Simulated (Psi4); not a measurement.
# r2SCAN/def2-TZVP (density fitting, core potential) run of TaCl5 (tantalum pentachloride)

What is the vertical ionisation energy of TaCl5 (tantalum pentachloride) at r2SCAN/def2-TZVP (density fitting, core potential)? 

Program for the calculation: Psi4 1.11.

5 further runs of the same task are left out: 5 that didn't finish.

## 1. The molecule

The species is TaCl5 (6 atoms), meant as a singlet with charge 0. As SMILES, `Cl[Ta](Cl)(Cl)(Cl)Cl`. Geometry: relaxed at PBE0-D4/def2-TZVP.

Bond lengths: Cl1–Ta2 2.274 Å, Ta2–Cl3 2.320 Å, Ta2–Cl4 2.320 Å, Ta2–Cl5 2.274 Å, Ta2–Cl6 2.274 Å. Angles: Cl1–Ta2–Cl3 90.0°, Cl1–Ta2–Cl4 90.0°, Cl1–Ta2–Cl5 120.0°, Cl1–Ta2–Cl6 120.0°, Cl3–Ta2–Cl4 180.0°, Cl3–Ta2–Cl5 90.0°, Cl3–Ta2–Cl6 90.0°, Cl4–Ta2–Cl5 90.0°, Cl4–Ta2–Cl6 90.0°, Cl5–Ta2–Cl6 120.0°.

## 2. Energy and forces at r2SCAN/def2-TZVP (density fitting, core potential)

Contents of input.dat:

```
memory 2200 mb

molecule molecule1 {
  0 1
  Cl    -0.945870    -1.732280     1.129070
  Ta    -0.000010     0.000020     0.000000
  Cl     0.088620    -1.299730    -1.919800
  Cl    -0.088890     1.299790     1.919770
  Cl     2.262070     0.225440    -0.048090
  Cl    -1.315920     1.506750    -1.080940
  symmetry c1
  no_reorient
  no_com
}

set basis def2-TZVP
set puream true
set e_convergence 1e-09
set d_convergence 1e-08
set scf_type df
set dft_radial_points 99
set dft_spherical_points 590

e_tot, wfn = gradient('r2scan', return_wfn=True)
print_variables()
```

Launch:

```
$ psi4 input.dat output.dat -n 1
```

output.dat:

```text
Psi4 1.11 release

gradient() will perform analytic gradient computation.

   => Loading Basis Set <=

    Name: DEF2-TZVP
    Role: ORBITAL
    Keyword: BASIS

    !!!  WARNING: ECP capability is in beta. Please check occupations closely.  !!!

         ---------------------------------------------------------
                                   SCF
                              RKS Reference
                        1 Threads,   2098 MiB Core
         ---------------------------------------------------------

  ==> Geometry <==

    Molecular point group: c1
    Full point group: C1

    Geometry (in Angstrom), charge = 0, multiplicity = 1:

       Center              X                  Y                   Z               Mass
    ------------   -----------------  -----------------  -----------------  -----------------
         CL          -0.945870000000    -1.732280000000     1.129070000000    34.968852682000
         TA          -0.000010000000     0.000020000000     0.000000000000   180.947995800000
         CL           0.088620000000    -1.299730000000    -1.919800000000    34.968852682000
         CL          -0.088890000000     1.299790000000     1.919770000000    34.968852682000
         CL           2.262070000000     0.225440000000    -0.048090000000    34.968852682000
         CL          -1.315920000000     1.506750000000    -1.080940000000    34.968852682000

  Running in c1 symmetry.

  Rotational constants: A =      0.03108  B =      0.02603  C =      0.02603 [cm^-1]
  Rotational constants: A =    931.75884  B =    780.35508  C =    780.27821 [MHz]
  Nuclear repulsion =  687.025809757522211

  Charge       = 0
  Multiplicity = 1
  Electrons    = 98
  Nalpha       = 49
  Nbeta        = 49

  ==> Algorithm <==

  SCF Algorithm Type is DF.
  DIIS enabled.
  MOM disabled.
  Fractional occupation disabled.
  Guess Type is SAD.
  Energy threshold   = 1.00e-09
  Density threshold  = 1.00e-08
  Integral threshold = 1.00e-12

  ==> Primary Basis <==

  Basis Set: DEF2-TZVP
    Blend: DEF2-TZVP
    Number of shells: 79
    Number of basis functions: 225
    Number of Cartesian functions: 256
    Spherical Harmonics?: true
    Max angular momentum: 3

  Core potential: DEF2-TZVP
    Number of shells: 4
    Number of ECP primitives: 10
    Number of ECP core electrons: 60
    Max angular momentum: 3

  ==> DFT Potential <==

   => LibXC <=

    Version 7.1.2

   => Composite Functional: R2SCAN <=

    r2SCAN Meta-GGA XC Functional  (0.1021/acs.jpclett.0c02405)

    Deriv               =              1
    GGA                 =           TRUE
    Meta                =           TRUE

    Exchange Hybrid     =          FALSE
    MP2 Hybrid          =          FALSE

   => Exchange Functionals <=

    1.0000   XC_MGGA_X_R2SCAN

   => Correlation Functionals <=

    1.0000   XC_MGGA_C_R2SCAN

   => LibXC Density Thresholds  <==

    XC_MGGA_C_R2SCAN:  1.00E-15
    XC_MGGA_X_R2SCAN:  1.00E-11

   => Molecular Quadrature <=

    Radial Scheme          =       TREUTLER
    Pruning Scheme         =           NONE
    Nuclear Scheme         =       TREUTLER

    Blocking Scheme        =         OCTREE
    BS radius alpha        =              1
    Pruning alpha          =              1
    Radial Points          =             99
    Spherical Points       =            590
    Total Points           =         331067
    Total Blocks           =           2591
    Max Points             =            256
    Max Functions          =            192
    Weights Tolerance      =       1.00E-15

   => Loading Basis Set <=

    Name: (DEF2-TZVP AUX)
    Role: JKFIT
    Keyword: DF_BASIS_SCF

  ==> Integral Setup <==

  DFHelper Memory: AOs need 0.317 GiB; user supplied 0.317 GiB.
  SCF_SUBTYPE=INCORE selected. In-core MEM_DF algorithm will be used.
  Using in-core AOs.

  ==> MemDFJK: Density-Fitted J/K Matrices <==

    J tasked:                   Yes
    K tasked:                    No
    wK tasked:                   No
    Memory [MiB]:               324
    Algorithm:                 Core
    Schwarz Cutoff:           1E-12
    Mask sparsity (%):       9.4894
    Fitting Condition:        1E-10

   => Auxiliary Basis Set <=

  Basis Set: (DEF2-TZVP AUX)
    Blend: DEF2-UNIVERSAL-JKFIT
    Number of shells: 235
    Number of basis functions: 867
    Number of Cartesian functions: 1116
    Spherical Harmonics?: true
    Max angular momentum: 6

  Cached 33.3% of DFT collocation blocks in 1.036 [GiB].

  Minimum eigenvalue in the overlap matrix is 4.7002181960E-03.
  Reciprocal condition number of the overlap matrix is 1.0177274230E-03.
    Using symmetric orthogonalization.

  ==> Pre-Iterations <==

  SCF Guess: Superposition of Atomic Densities via on-the-fly atomic UHF (no occupation information).

   -------------------------
    Irrep   Nso     Nmo
   -------------------------
     A        225     225
   -------------------------
    Total     225     225
   -------------------------

  ==> Iterations <==

                           Total Energy        Delta E     RMS |[F,P]|

   @DF-RKS iter SAD: -2357.96326629802297   -2.35796e+03   0.00000e+00
   @DF-RKS iter   1: -2358.13272871529807   -1.69462e-01   3.30890e-03 DIIS/ADIIS
   @DF-RKS iter   2: -2356.84062324439856    1.29211e+00   8.16916e-03 DIIS/ADIIS
   @DF-RKS iter   3: -2358.14560987508185   -1.30499e+00   2.34594e-03 DIIS/ADIIS
   @DF-RKS iter   4: -2358.28224440598797   -1.36635e-01   8.02357e-04 DIIS/ADIIS
   @DF-RKS iter   5: -2358.29645261713495   -1.42082e-02   2.85619e-04 DIIS/ADIIS
   @DF-RKS iter   6: -2358.29888538732303   -2.43277e-03   7.87456e-05 DIIS
   @DF-RKS iter   7: -2358.29904862365538   -1.63236e-04   9.29600e-06 DIIS
   @DF-RKS iter   8: -2358.29905168272080   -3.05907e-06   2.63233e-06 DIIS
   @DF-RKS iter   9: -2358.29905186517135   -1.82451e-07   1.26064e-06 DIIS
   @DF-RKS iter  10: -2358.29905191453599   -4.93646e-08   3.59312e-07 DIIS
   @DF-RKS iter  11: -2358.29905191829039   -3.75439e-09   1.06371e-07 DIIS
   @DF-RKS iter  12: -2358.29905191856187   -2.71484e-10   3.14742e-08 DIIS
   @DF-RKS iter  13: -2358.29905191858552   -2.36469e-11   1.09739e-08 DIIS
   @DF-RKS iter  14: -2358.29905191859325   -7.73070e-12   2.46812e-09 DIIS
  Energy and wave function converged.

  ==> Post-Iterations <==

   Electrons on quadrature grid:
      Ntotal   =   98.0000016471 ; deviation = 1.647e-06

    Orbital Energies [Eh]
    ---------------------

    Doubly Occupied:

       1A   -101.219823     2A   -101.219804     3A   -101.219794
       4A   -101.197028     5A   -101.197022     6A     -9.397861
       7A     -9.397842     8A     -9.397833     9A     -9.375304
      10A     -9.375299    11A     -7.137670    12A     -7.137647
      13A     -7.137639    14A     -7.135466    15A     -7.135449
      16A     -7.135440    17A     -7.134233    18A     -7.134215
      19A     -7.134207    20A     -7.114209    21A     -7.114206
      22A     -7.112722    23A     -7.112721    24A     -7.112719
      25A     -7.112718    26A     -2.797013    27A     -1.551924
      28A     -1.551921    29A     -1.547882    30A     -0.820641
      31A     -0.804167    32A     -0.804151    33A     -0.791693
      34A     -0.779161    35A     -0.423022    36A     -0.409192
      37A     -0.402836    38A     -0.402822    39A     -0.389763
      40A     -0.389759    41A     -0.361959    42A     -0.360381
      43A     -0.360372    44A     -0.337732    45A     -0.317232
      46A     -0.316978    47A     -0.316977    48A     -0.301122
      49A     -0.301108

    Virtual:

      50A     -0.159849    51A     -0.159845    52A     -0.129531
      53A     -0.129517    54A     -0.042250    55A      0.013053
      56A      0.100803    57A      0.100817    58A      0.101019
      59A      0.105959    60A      0.167527    61A      0.179386
      62A      0.179401    63A      0.196369    64A      0.196383
      65A      0.254235    66A      0.272470    67A      0.272473
      68A      0.286779    69A      0.291008    70A      0.291523
      71A      0.293993    72A      0.293998    73A      0.314110
      74A      0.314123    75A      0.325551    76A      0.325562
      77A      0.328565    78A      0.338195    79A      0.338203
      80A      0.345504    81A      0.345509    82A      0.354263
      83A      0.354274    84A      0.362617    85A      0.399038
      86A      0.399045    87A      0.406367    88A      0.406381
      89A      0.420118    90A      0.424877    91A      0.461004
      92A      0.472455    93A      0.472459    94A      0.557100
      95A      0.571426    96A      0.571461    97A      0.610756
      98A      0.610767    99A      0.626569   100A      0.626576
     101A      0.651149   102A      0.657309   103A      0.657354
     104A      0.677519   105A      0.771914   106A      0.828601
     107A      0.828607   108A      0.936219   109A      0.936236
     110A      0.945946   111A      0.991897   112A      1.004297
     113A      1.004319   114A      1.016490   115A      1.060676
     116A      1.097629   117A      1.097640   118A      1.138300
     119A      1.138316   120A      1.146235   121A      1.277093
     122A      1.373349   123A      1.373411   124A      1.612742
     125A      1.693901   126A      1.693905   127A      1.697044
     128A      1.697063   129A      1.699949   130A      1.754531
     131A      1.754546   132A      1.754736   133A      1.759844
     134A      1.760777   135A      1.760784   136A      1.809446
     137A      1.816364   138A      1.816375   139A      1.819409
     140A      1.885995   141A      1.886028   142A      1.887675
     143A      1.887687   144A      1.891725   145A      1.891742
     146A      1.898071   147A      1.899984   148A      1.933533
     149A      1.933574   150A      1.969666   151A      2.039715
     152A      2.050449   153A      2.050455   154A      2.056477
     155A      2.056491   156A      2.060372   157A      2.060382
     158A      2.061009   159A      2.066304   160A      2.070271
     161A      2.070279   162A      2.073224   163A      2.073233
     164A      2.076473   165A      2.076480   166A      2.077887
     167A      2.080201   168A      2.080532   169A      2.086679
     170A      2.090844   171A      2.169083   172A      2.169091
     173A      2.192505   174A      2.224987   175A      2.243150
     176A      2.243221   177A      2.258224   178A      2.260232
     179A      2.260249   180A      2.288667   181A      2.290966
     182A      2.290970   183A      2.301063   184A      2.301069
     185A      2.328583   186A      2.328594   187A      2.333257
     188A      2.337244   189A      2.337256   190A      2.432966
     191A      2.435638   192A      2.435643   193A      2.457952
     194A      2.600531   195A      2.600544   196A      2.776667
     197A      2.992911   198A      2.992994   199A      3.086542
     200A      3.337995   201A     10.730641   202A     10.730667
     203A     10.736847   204A     10.736862   205A     10.737152
     206A     10.748278   207A     10.756814   208A     10.756816
     209A     10.769528   210A     10.769543   211A     10.959941
     212A     10.967986   213A     10.992310   214A     10.992347
     215A     11.008303   216A     24.862438   217A     24.919709
     218A     25.095280   219A     25.095318   220A     25.249157
     221A     40.787269   222A     40.787598   223A     42.374839
     224A     79.188147   225A    677.896730

    Final Occupation by Irrep:
              A
    DOCC [    49 ]
    NA   [    49 ]
    NB   [    49 ]

  @DF-RKS Final Energy: -2358.29905191859325

   => Energetics <=

    Nuclear Repulsion Energy =            687.0258097575222109
    One-Electron Energy =               -4643.4529531280295487
    Two-Electron Energy =                1746.1429481381660480
    DFT Exchange-Correlation Energy =    -148.0148566862524149
    Empirical Dispersion Energy =           0.0000000000000000
    VV10 Nonlocal Energy =                  0.0000000000000000
    Total Energy =                      -2358.2990519185932499

Computation Completed

Properties will be evaluated at   0.000000,   0.000000,   0.000000 [a0]

Properties computed using the SCF density matrix

 Multipole Moments:

 ------------------------------------------------------------------------------------
     Multipole            Electronic (a.u.)      Nuclear  (a.u.)        Total (a.u.)
 ------------------------------------------------------------------------------------

 L = 1.  Multiply by 2.5417464519 to convert [e a0] to [Debye]
 Dipole X            :          0.0001727            0.0000756            0.0002483
 Dipole Y            :          0.0005032           -0.0004724            0.0000308
 Dipole Z            :         -0.0002876            0.0003213            0.0000336
 Magnitude           :                                                    0.0002524

 ------------------------------------------------------------------------------------

	total time  =         48 seconds =       0.80 minutes

         ------------------------------------------------------------
                                   SCF GRAD
         ------------------------------------------------------------

  ==> Geometry <==

    Molecular point group: c1
    Full point group: C1

    Geometry (in Angstrom), charge = 0, multiplicity = 1:

       Center              X                  Y                   Z               Mass
    ------------   -----------------  -----------------  -----------------  -----------------
         CL          -0.945870000000    -1.732280000000     1.129070000000    34.968852682000
         TA          -0.000010000000     0.000020000000     0.000000000000   180.947995800000
         CL           0.088620000000    -1.299730000000    -1.919800000000    34.968852682000
         CL          -0.088890000000     1.299790000000     1.919770000000    34.968852682000
         CL           2.262070000000     0.225440000000    -0.048090000000    34.968852682000
         CL          -1.315920000000     1.506750000000    -1.080940000000    34.968852682000

  Nuclear repulsion =  687.025809757522211

  ==> Basis Set <==

  Basis Set: DEF2-TZVP
    Blend: DEF2-TZVP
    Number of shells: 79
    Number of basis functions: 225
    Number of Cartesian functions: 256
    Spherical Harmonics?: true
    Max angular momentum: 3

  Core potential: DEF2-TZVP
    Number of shells: 4
    Number of ECP primitives: 10
    Number of ECP core electrons: 60
    Max angular momentum: 3

  ==> DFJKGrad: Density-Fitted SCF Gradients <==

    Gradient:                    1
    J tasked:                  Yes
    K tasked:                   No
    wK tasked:                  No
    Integrals threads:           1
    Memory [MiB]:             1573
    Schwarz Cutoff:          1E-12
    Fitting Condition:       1E-10

   => Auxiliary Basis Set <=

  Basis Set: (DEF2-TZVP AUX)
    Blend: DEF2-UNIVERSAL-JKFIT
    Number of shells: 235
    Number of basis functions: 867
    Number of Cartesian functions: 1116
    Spherical Harmonics?: true
    Max angular momentum: 6

  ==> DFT Potential <==

   => LibXC <=

    Version 7.1.2

   => Composite Functional: R2SCAN <=

    r2SCAN Meta-GGA XC Functional  (0.1021/acs.jpclett.0c02405)

    Deriv               =              1
    GGA                 =           TRUE
    Meta                =           TRUE

    Exchange Hybrid     =          FALSE
    MP2 Hybrid          =          FALSE

   => Exchange Functionals <=

    1.0000   XC_MGGA_X_R2SCAN

   => Correlation Functionals <=

    1.0000   XC_MGGA_C_R2SCAN

   => LibXC Density Thresholds  <==

    XC_MGGA_C_R2SCAN:  1.00E-15
    XC_MGGA_X_R2SCAN:  1.00E-11

   => Molecular Quadrature <=

    Radial Scheme          =       TREUTLER
    Pruning Scheme         =           NONE
    Nuclear Scheme         =       TREUTLER

    Blocking Scheme        =         OCTREE
    BS radius alpha        =              1
    Pruning alpha          =              1
    Radial Points          =             99
    Spherical Points       =            590
    Total Points           =         331067
    Total Blocks           =           2591
    Max Points             =            256
    Max Functions          =            192
    Weights Tolerance      =       1.00E-15

  -Total Gradient:
     Atom            X                  Y                   Z
    ------   -----------------  -----------------  -----------------
       1        0.001446861783     0.002690188402    -0.001755775918
       2        0.000001155887     0.000005110393     0.000000286934
       3       -0.000145935709     0.002236140038     0.003305928716
       4        0.000157775648    -0.002237985399    -0.003304264963
       5       -0.003493765073    -0.000334443343     0.000062306261
       6        0.002055375506    -0.002340627894     0.001679995441

	total time  =          9 seconds =       0.15 minutes

  Variable Map:
  ----------------------------------------------------------------------------
  "CURRENT ENERGY"              =>   -2358.299051918593
  "CURRENT REFERENCE ENERGY"    =>   -2358.299051918593
  "DD SOLVATION ENERGY"         =>       0.000000000000
  "DFT FUNCTIONAL TOTAL ENERGY" =>   -2358.299051918593
  "DFT TOTAL ENERGY"            =>   -2358.299051918593
  "DFT VV10 ENERGY"             =>       0.000000000000
  "DFT XC ENERGY"               =>    -148.014856686252
  "GRID ELECTRONS ALPHA"        =>      49.000000823567
  "GRID ELECTRONS BETA"         =>      49.000000823567
  "GRID ELECTRONS TOTAL"        =>      98.000001647133
  "NUCLEAR REPULSION ENERGY"    =>     687.025809757522
  "ONE-ELECTRON ENERGY"         =>   -4643.452953128030
  "PCM POLARIZATION ENERGY"     =>       0.000000000000
  "PE ENERGY"                   =>       0.000000000000
  "SCF ITERATION ENERGY"        =>   -2358.299051918593
  "SCF ITERATIONS"              =>      14.000000000000
  "SCF TOTAL ENERGY"            =>   -2358.299051918593
  "TWO-ELECTRON ENERGY"         =>    1746.142948138166
  "XC GRID RADIAL POINTS"       =>      99.000000000000
  "XC GRID SPHERICAL POINTS"    =>     590.000000000000
  "XC GRID TOTAL POINTS"        =>  331067.000000000000

  Array Variable Map:
  ----------------------------------------------------------------------------
  "CURRENT DIPOLE"              =>       0.000248272078 ... 0.000033609398 1 by 3
  "CURRENT GRADIENT"            =>       0.001446861783 ... 0.001679995441 6 by 3
  "DFT TOTAL GRADIENT"          =>       0.001446861783 ... 0.001679995441 6 by 3
  "SCF DIPOLE"                  =>       0.000248272078 ... 0.000033609398 1 by 3
  "SCF TOTAL ENERGIES"          =>   -2357.963266298023 ... -2358.299051918593 1 by 15
  "SCF TOTAL GRADIENT"          =>       0.001446861783 ... 0.001679995441 6 by 3

    Psi4 run time: 0:00:57.70
```

Run time: 59 s. Hardware: 1 thread of Intel Xeon 6975P-C (Granite Rapids), shared host; peak memory 1.6 GiB.

[end of part 1 of 2]
